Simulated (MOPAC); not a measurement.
**HfBrCl3 (SMILES [Cl][Hf]([Cl])([Cl])[Br]): PM7**

Wanted: a structure relaxation of HfBrCl3. 

The results are computed with MOPAC 23.2.5.

3 further runs of the same task are left out: 3 set aside as unsound or not needed.

### 1 The molecule

HfBrCl3 has 5 atoms, charge 0, and is taken as a singlet. SMILES: `[Cl][Hf]([Cl])([Cl])[Br]`. All atoms were displaced at random from a relaxed shape. The run starts from this shape.

Bond lengths: Cl1–Hf2 2.292 Å, Hf2–Cl3 2.333 Å, Hf2–Cl4 2.320 Å, Hf2–Br5 2.470 Å. Angles: Cl1–Hf2–Cl3 110.0°, Cl1–Hf2–Cl4 110.0°, Cl1–Hf2–Br5 109.8°, Cl3–Hf2–Cl4 108.2°, Cl3–Hf2–Br5 109.5°, Cl4–Hf2–Br5 109.3°.

### 2 A structure relaxation at PM7

File mol.mop:

```
PM7 EF SINGLET DISP GRADIENTS GNORM=0.02 BONDS CYCLES=300 AUX(PRECISION=6) T=10M THREADS=1


Cl    -0.802876    -0.124966     2.165805
Hf    -0.007115    -0.036415     0.018431
Cl     2.021258    -1.179293    -0.127554
Cl    -1.514807    -1.045866    -1.426912
Br     0.322971     2.316623    -0.656762
```

Started as:

```sh
$ mopac mol.mop
```

mol.out:

```text
MOPAC v23.2.5
PM7 CALCULATION RESULTS
[...]
 *  GNORM      - EXIT WHEN GRADIENT NORM DROPS BELOW 0.020
[...]
           Empirical Formula: Cl3 Hf Br  =     5 atoms
      MOLECULAR POINT GROUP   :   C1
[...]
 CYCLE:     1 TIME:   0.930 TIME LEFT:  9.98M  GRAD.:   175.511 HEAT: -171.1194
[...]
 CYCLE:    28 TIME:   0.008 TIME LEFT:  9.92M  GRAD.:     0.037 HEAT: -200.4232
[...]
     SCF FIELD WAS ACHIEVED
[...]
                              SUM =       -200.42324 KCAL/MOL = FINAL HEAT OF FORMATION
          TOTAL ENERGY            =      -1128.27338 EV
          ELECTRONIC ENERGY       =      -2894.17983 EV
          CORE-CORE REPULSION     =       1765.90645 EV
          COSMO AREA              =        157.44 SQUARE ANGSTROMS
          COSMO VOLUME            =        155.95 CUBIC ANGSTROMS
          GRADIENT NORM           =          0.03669          =       0.01641 PER ATOM
          IONIZATION POTENTIAL    =         10.886855 EV
          HOMO LUMO ENERGIES (EV) =        -10.887 -1.279
          NO. OF FILLED LEVELS    =         16
          MOLECULAR WEIGHT        =        364.7530         POINT GROUP:  C3v
[...]
                             CARTESIAN COORDINATES
   1   Cl       -0.744365577    -0.134394726     2.012849727
   2   Hf       -0.005701159    -0.069887409     0.013884680
   3   Cl        1.862222860    -1.091049215    -0.102845182
   4   Cl       -1.411220582    -0.974921631    -1.309257218
   5   Br        0.318818473     2.266895200    -0.642911947
           Empirical Formula: Cl3 Hf Br  =     5 atoms
      MOLECULAR POINT GROUP   :   C3v
[...]
              NET ATOMIC CHARGES AND DIPOLE CONTRIBUTIONS
  ATOM NO.   TYPE          CHARGE      No. of ELECS.   s-Pop       p-Pop       d-Pop
    1         Cl          -0.046022        7.0460     1.96368     5.07871     0.00363
    2         Hf           0.274557        3.7254     0.94590     0.17860     2.60094
    3         Cl          -0.045935        7.0459     1.96368     5.07862     0.00363
    4         Cl          -0.045860        7.0459     1.96368     5.07855     0.00363
    5         Br          -0.136741        7.1367     1.93344     5.20144     0.00186
 DIPOLE           X         Y         Z       TOTAL
 POINT-CHG.    -0.152    -1.096     0.307     1.148
 HYBRID         0.048     0.349    -0.098     0.366
 SUM           -0.104    -0.747     0.209     0.783
[...]
 * JOB ENDED NORMALLY *
[...]
```

Run time: 5.4 s. Hardware: 1 thread of Arm Neoverse V1, shared host.

Step by step:

| step | energy from the first frame kept (eV) | largest force (eV/Å) |
| --- | --- | --- |
| 0 | 0.0000 | 4.1827 |
| 2 | -1.2111 | 1.8617 |
| 4 | -1.2644 | 0.1961 |
| 6 | -1.2666 | 0.1413 |
| 8 | -1.2703 | 0.0600 |
| 10 | -1.2706 | 0.0276 |
| 12 | -1.2707 | 0.0147 |
| 14 | -1.2707 | 0.0015 |
| 16 | -1.2707 | 0.0012 |
| 18 | -1.2707 | 0.0008 |
| 20 | -1.2707 | 0.0010 |
| 22 | -1.2707 | 0.0005 |
| 24 | -1.2707 | 0.0007 |
| 26 | -1.2707 | 0.0010 |
| 27 | -1.2707 | 0.0008 |

After the run. Bond lengths: Cl1–Hf2 2.132 Å, Hf2–Cl3 2.132 Å, Hf2–Cl4 2.132 Å, Hf2–Br5 2.449 Å. Angles: Cl1–Hf2–Cl3 109.9°, Cl1–Hf2–Cl4 109.9°, Cl1–Hf2–Br5 109.0°, Cl3–Hf2–Cl4 109.9°, Cl3–Hf2–Br5 109.0°, Cl4–Hf2–Br5 109.0°.

### 3 Results

At PM7:

```
               quantity            value
total energy at the end     -41.46328 Eh
          dipole moment           0.78 D
            HOMO energy        -10.89 eV
            LUMO energy         -1.28 eV
          HOMO–LUMO gap          9.61 eV
      dispersion energy     -2.94 kJ/mol
      heat of formation  -200.4 kcal/mol
```

At the final geometry: Bond lengths: Cl1–Hf2 2.132 Å, Hf2–Cl3 2.132 Å, Hf2–Cl4 2.132 Å, Hf2–Br5 2.449 Å. Angles: Cl1–Hf2–Cl3 109.9°, Cl1–Hf2–Cl4 109.9°, Cl1–Hf2–Br5 109.0°, Cl3–Hf2–Cl4 109.9°, Cl3–Hf2–Br5 109.0°, Cl4–Hf2–Br5 109.0°. The optimisation took 27 steps and changed the energy by -1.271 eV.
